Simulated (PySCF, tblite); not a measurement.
# C4H7BrO: geometry, infrared bands and NMR shifts

Wanted: the infrared bands and NMR shifts of C4H7BrO (`OC/C=C\CBr`), by calculation.

Computed with tblite 0.8.0 and PySCF 2.14.0, with density-fitted response routines of our own, on a single molecule in the gas phase. Atoms count from 0, in the outputs and in this text.

## (1) The molecule as given

13 atoms, charge 0, multiplicity 1; geometry from: force field or distance geometry start.

Bonds of the start (Å): O0–C1 1.43, C1–C2 1.48, C2–C3 1.35, C3–C4 1.50, C4–Br5 1.95, O0–H6 0.97, C1–H7 1.09, C1–H8 1.09, C2–H9 1.09, C3–H10 1.09, C4–H11 1.09, C4–H12 1.09.

## (2) Relaxing the molecule with GFN2-xTB

What the job is given:

```
{"job": {"kind": "relax", "xc": "GFN2-xTB", "basis": "xTB"}, "charge": 0, "multiplicity": 1}
O      2.392000    -0.224500     0.751700
C      1.484400    -0.027700    -0.341500
C      0.408700     0.881000     0.120900
C     -0.917600     0.633900     0.193100
C     -1.617700    -0.659200    -0.091400
Br    -2.702800    -0.395300    -1.694500
H      1.852100    -0.509600     1.508500
H      2.048500     0.427100    -1.154900
H      1.137900    -1.013000    -0.662100
H      0.733500     1.884500     0.389500
H     -1.566500     1.433000     0.542100
H     -2.300900    -0.933900     0.713400
H     -0.955700    -1.495800    -0.292600
```

Launch:

```
> OMP_NUM_THREADS=1 python probes_run.py task.json out
```

One launch serves the whole session: the jobs run in the order shown.

Log:

```text
step      E/eV     max force
  0    -550.66197    1.955
  1    -550.69862    1.378
  2    -550.71971    0.349
  3    -550.72848    0.258
  4    -550.73528    0.216
  5    -550.73755    0.151
  6    -550.74007    0.174
  7    -550.74205    0.225
  8    -550.74349    0.149
  9    -550.74421    0.072
 10    -550.74473    0.072
 11    -550.74526    0.105
 12    -550.74574    0.095
 13    -550.74607    0.047
 14    -550.74631    0.052
 15    -550.74658    0.064
 16    -550.74692    0.083
 17    -550.74728    0.073
 18    -550.74761    0.049
 19    -550.74793    0.051
 20    -550.74827    0.060
 21    -550.74862    0.061
 22    -550.74892    0.048
 23    -550.74914    0.035
 24    -550.74933    0.044
 25    -550.74951    0.037
 26    -550.74964    0.030
 27    -550.74970    0.026
 28    -550.74976    0.027
 29    -550.74984    0.034
 30    -550.74997    0.058
 31    -550.75018    0.074
 32    -550.75050    0.070
 33    -550.75088    0.055
 34    -550.75128    0.065
 35    -550.75172    0.064
 36    -550.75221    0.062
 37    -550.75268    0.054
 38    -550.75301    0.047
 39    -550.75323    0.036
 40    -550.75343    0.044
 41    -550.75370    0.049
 42    -550.75406    0.069
 43    -550.75446    0.066
 44    -550.75485    0.059
 45    -550.75529    0.106
 46    -550.75595    0.079
 47    -550.75787    0.167
 48    -550.75899    0.191
 49    -550.76096    0.202
 50    -550.76237    0.086
 51    -550.76367    0.105
 52    -550.76476    0.105
 53    -550.76638    0.117
 54    -550.76829    0.105
 55    -550.77029    0.124
 56    -550.77089    0.145
 57    -550.77296    0.163
 58    -550.77485    0.101
 59    -550.77781    0.109
 60    -550.77959    0.098
 61    -550.78108    0.093
 62    -550.78236    0.083
 63    -550.78194    0.225
 64    -550.78398    0.074
 65    -550.78460    0.060
 66    -550.78561    0.074
 67    -550.78595    0.084
 68    -550.78722    0.085
 69    -550.78827    0.102
 70    -550.78965    0.120
 71    -550.79086    0.123
 72    -550.79120    0.134
 73    -550.79155    0.284
 74    -550.79281    0.061
 75    -550.79321    0.070
 76    -550.79385    0.143
 77    -550.79430    0.035
 78    -550.79453    0.032
 79    -550.79488    0.036
 80    -550.79505    0.039
 81    -550.79526    0.037
 82    -550.79539    0.021
 83    -550.79546    0.023
 84    -550.79550    0.016
 85    -550.79553    0.013
 86    -550.79556    0.021
 87    -550.79561    0.024
 88    -550.79565    0.017
 89    -550.79567    0.015
 90    -550.79569    0.011
 91    -550.79571    0.014
 92    -550.79573    0.016
 93    -550.79576    0.013
 94    -550.79578    0.011
 95    -550.79580    0.011
 96    -550.79582    0.014
 97    -550.79585    0.017
 98    -550.79590    0.020
 99    -550.79593    0.015
100    -550.79595    0.017
101    -550.79598    0.023
102    -550.79601    0.021
103    -550.79604    0.015
104    -550.79607    0.016
105    -550.79609    0.019
106    -550.79614    0.032
107    -550.79622    0.047
108    -550.79640    0.056
109    -550.79666    0.045
110    -550.79687    0.024
111    -550.79696    0.021
112    -550.79701    0.019
113    -550.79705    0.016
114    -550.79708    0.013
115    -550.79710    0.011
116    -550.79711    0.006
```

Relaxation path: (not every step is listed)

```
step  energy from step 0 (eV)  largest force (eV/Å)
   0                   0.0000                1.9554
   1                  -0.0367                1.3781
   2                  -0.0577                0.3495
   3                  -0.0665                0.2579
   4                  -0.0733                0.2160
   5                  -0.0756                0.1507
   6                  -0.0781                0.1743
   7                  -0.0801                0.2251
   8                  -0.0815                0.1489
  18                  -0.0856                0.0493
  28                  -0.0878                0.0275
  38                  -0.0910                0.0465
  48                  -0.0970                0.1912
  58                  -0.1129                0.1009
  68                  -0.1253                0.0855
  78                  -0.1326                0.0318
  88                  -0.1337                0.0175
  98                  -0.1339                0.0197
 108                  -0.1344                0.0558
 111                  -0.1350                0.0212
 112                  -0.1350                0.0193
 113                  -0.1351                0.0157
 114                  -0.1351                0.0135
 115                  -0.1351                0.0110
 116                  -0.1351                0.0062
```

Distances of close pairs at the start and the end, largest changes first:

```
  bond  before (Å)  after (Å)  change (Å)
 O0–C1       1.434      1.405      -0.030
C4–Br5       1.954      1.981      +0.028
 C2–C3       1.351      1.328      -0.023
 C1–C2       1.482      1.499      +0.017
 C3–C4       1.498      1.484      -0.014
 C1–H8       1.093      1.103      +0.011
 O0–H6       0.972      0.964      -0.009
 C1–H7       1.089      1.096      +0.007
```

The end geometry stands in the next job.

## (3) Harmonic vibrations with GFN2-xTB

What the job is given:

```
{"job": {"kind": "ir", "xc": "GFN2-xTB", "basis": "xTB"}, "charge": 0, "multiplicity": 1}
O      2.632398     0.124096     0.098654
C      1.295836    -0.179998    -0.208199
C      0.311250     0.744676     0.441902
C     -1.006963     0.587668     0.431814
C     -1.702303    -0.547648    -0.223816
Br    -1.743396    -0.323595    -2.192120
H      2.754336     0.092133     1.053992
H      1.219728    -0.090661    -1.298350
H      1.067892    -1.226901     0.055344
H      0.746359     1.608297     0.925758
H     -1.641794     1.332592     0.889578
H     -2.745265    -0.622650     0.074698
H     -1.192466    -1.497523    -0.066983
```

Log:

```text
mode    cm-1     km/mol
  1      41.3      1.14
  2      61.4      5.34
  3     173.8      0.82
  4     215.4      5.26
  5     316.3    132.83
  6     388.7      3.63
  7     403.1     22.02
  8     536.4     25.08
  9     595.6      3.43
 10     751.5     11.92
 11     897.3      1.41
 12     910.3      0.74
 13     938.2     53.54
 14     981.7      3.43
 15    1065.4     18.91
 16    1100.9     82.94
 17    1143.0     19.20
 18    1160.4     12.47
 19    1215.2     42.88
 20    1233.0      2.33
 21    1302.8      5.32
 22    1321.2     50.02
 23    1357.7     10.29
 24    1431.8      1.91
 25    1441.8      1.92
 26    1695.6      4.06
 27    2824.1     46.88
 28    2933.2     16.76
 29    2987.2      4.49
 30    3018.4      3.45
 31    3069.2      6.82
 32    3083.7     25.45
 33    3545.8      9.40
```

Which atoms move in the most intense modes:

```
cm⁻¹  km/mol                               atoms
 316   132.8                             H6 78 %
 536    25.1                   C4 49 %, H10 12 %
 938    53.5  C1 22 %, C2 19 %, H7 18 %, H6 11 %
1101    82.9           C1 45 %, O0 29 %, H7 11 %
1215    42.9         H11 53 %, H12 31 %, C4 13 %
1321    50.0          H6 29 %, H7 29 %, H10 13 %
2824    46.9                             H8 92 %
3084    25.4                   H10 54 %, H9 38 %
```

## (4) Nuclear shieldings: PBE0/pcSseg-1

Same as in step 3 but for these lines:

```diff
@@ -1,2 +1,2 @@
-{"job": {"kind": "ir", "xc": "GFN2-xTB", "basis": "xTB"}, "charge": 0, "multiplicity": 1}
+{"job": {"kind": "nmr", "xc": "PBE0", "basis": "pcSseg-1"}, "charge": 0, "multiplicity": 1}
 O      2.632398     0.124096     0.098654
```

Level: GIAO PBE0/pcSseg-1 NMR shielding, non-relativistic, gas phase.

Log:

```text
coarse grid: 50536 points
cycle   1  E = -2805.0327536638  dE = -5.548e-01  |g| = 9.042e-01  |ddm| = 3.234e+00
cycle   2  E = -2804.9892021708  dE =  4.355e-02  |g| = 8.734e-01  |ddm| = 1.358e+00
cycle   3  E = -2805.1049543950  dE = -1.158e-01  |g| = 2.174e-01  |ddm| = 1.013e+00
cycle   4  E = -2805.1123993190  dE = -7.445e-03  |g| = 3.961e-02  |ddm| = 1.736e-01
cycle   5  E = -2805.1126263891  dE = -2.271e-04  |g| = 1.072e-02  |ddm| = 4.194e-02
cycle   6  E = -2805.1126567554  dE = -3.037e-05  |g| = 2.169e-03  |ddm| = 1.446e-02
cycle   7  E = -2805.1126578438  dE = -1.088e-06  |g| = 1.016e-03  |ddm| = 2.690e-03
final grid: 106720 points
cycle   8  E = -2805.1126748721  dE =  2.338e-07  |g| = 1.443e-03  |ddm| = 1.982e-03
cycle   9  E = -2805.1126741924  dE =  6.797e-07  |g| = 2.198e-03  |ddm| = 2.698e-03
cycle  10  E = -2805.1126753595  dE = -1.167e-06  |g| = 2.249e-04  |ddm| = 1.714e-03
cycle  11  E = -2805.1126753726  dE = -1.313e-08  |g| = 1.935e-05  |ddm| = 1.969e-04
cycle  12  E = -2805.1126753727  dE = -1.014e-10  |g| = 3.434e-06  |ddm| = 2.215e-05
converged SCF energy = -2805.1126753727

GIAO shielding tensors (ppm)
atom      isotropic    diamagn.    paramagn.     s11        s22        s33       span
  0 O      303.991     385.797     -81.806    270.844    301.098    340.031     69.187
  1 C      121.094     244.985    -123.891     99.899    109.050    154.333     54.434
  2 C       32.407     255.160    -222.753    -75.610     44.582    128.248    203.858
  3 C       54.480     255.549    -201.069    -55.346     59.192    159.595    214.941
  4 C      147.305     246.540     -99.235    116.483    150.966    174.467     57.984
  5 Br    2215.004    3122.348    -907.344   1469.363   2126.601   3049.048   1579.685
  6 H       31.280      31.302      -0.022     22.871     28.294     42.675     19.804
  7 H       26.632      28.380      -1.748     20.725     26.460     32.711     11.986
  8 H       26.828      30.043      -3.215     21.500     27.587     31.398      9.898
  9 H       25.377      31.842      -6.465     23.612     24.369     28.150      4.538
 10 H       25.521      31.132      -5.611     22.714     26.134     27.714      5.000
 11 H       27.803      28.374      -0.571     21.295     26.400     35.714     14.419
 12 H       27.620      29.606      -1.986     22.923     25.504     34.434     11.511
```

Wall time 33 s (1 thread of Arm Neoverse N1, shared host); peak memory 0.81 GiB.

The references, computed at this level on geometries of the same kind, shield at (ppm): 1H TMS 31.72, 13C TMS 186.9, 17O H2O 336.1, 79Br HBr 2622. Their shielding less the atom's gives the shift. The references are single molecules in the gas phase, so shifts against H2O, NH3, PH3, H3PO4 or CFCl3 are not on the usual liquid scales and can be off by tens of ppm. Atoms listed in one row are averaged.

```
   atoms                                  environment  σ (ppm)  δ (ppm)  δ scaled to CDCl3
      C2                                    alkene CH     32.4    154.5              148.9
      C3                                    alkene CH     54.5    132.4              127.4
      C1                  allylic sp3 CH2 bonded to O    121.1     65.8               62.3
      C4                 allylic sp3 CH2 bonded to Br    147.3     39.6               21.9
      H9                     hydrogen on an alkene CH    25.38     6.34               6.08
     H10                     hydrogen on an alkene CH    25.52     6.20               5.95
  H7, H8   hydrogen on an allylic sp3 CH2 bonded to O    26.73     4.99               4.81
H11, H12  hydrogen on an allylic sp3 CH2 bonded to Br    27.71     4.01               3.88
      H6                hydrogen on an alcohol oxygen    31.28     0.44                  –
      O0                               alcohol oxygen    304.0     32.1                  –
     Br5                          bromine bonded to C     2215      407                  –
```

The scaled column applies a straight-line fit of computed shieldings to shifts measured in CDCl3, with any fitted terms for Cl, Br or S neighbours (root-mean-square error 0.16 ppm for H, 1.9 ppm for C).

Charges from the same density, by scheme (e):

```
atoms  Mulliken    IAO  Hirshfeld  ESP fit
   O0     -0.46  -0.54      -0.23    -0.67
   C1      0.14  -0.06       0.00     0.43
   C2     -0.23  -0.15      -0.04    -0.27
   C3     -0.13  -0.17      -0.06    -0.02
   C4     -0.18  -0.29      -0.04    -0.67
  Br5     -0.18  -0.09      -0.06    -0.08
```

Mayer bond orders: O0–C1 0.93, C1–C2 1.02, C2–C3 1.88, C3–C4 1.05, C4–Br5 0.97.

## (5) What came out

| quantity | value |
| --- | --- |
| strongest single infrared mode (GFN2-xTB) | 316 cm⁻¹, 133 km/mol |
| zero-point energy (GFN2-xTB) | 63.1 kcal/mol |
| 13C shifts against TMS (PBE0/pcSseg-1) | 154.5, 132.4, 65.8, 39.6 ppm |
| 1H shifts against TMS (PBE0/pcSseg-1, means over atoms taken as alike) | 6.34, 6.20, 4.99, 4.01, 0.44 ppm |
| 17O shifts against H2O (PBE0/pcSseg-1) | 32.1 ppm |
| 79Br shifts against HBr (PBE0/pcSseg-1) | 407 ppm |

In words: The optimisation took 116 steps and gained 0.135 eV; among the close pairs (by a distance rule), O0–C1 changed most, from 1.434 to 1.405 Å. All 33 modes are real, so the xTB geometry is a minimum. The strongest single mode, at 316 cm⁻¹, moves mainly H6. Unscaled tight-binding wavenumbers are off by several per cent, some by more. Its intensities can rank the bands wrongly. C4 stands next to heavy halogen, whose spin-orbit shielding this run leaves out, so the computed shift lies too far downfield, most of all for carbon beside Br or I. At PBE0/pcSseg-1: The widest tensor belongs to Br5: span 1580 ppm, with a paramagnetic part of -907 ppm. Spin-orbit coupling is left out, which matters for shieldings and couplings at and beside the heavy atoms.
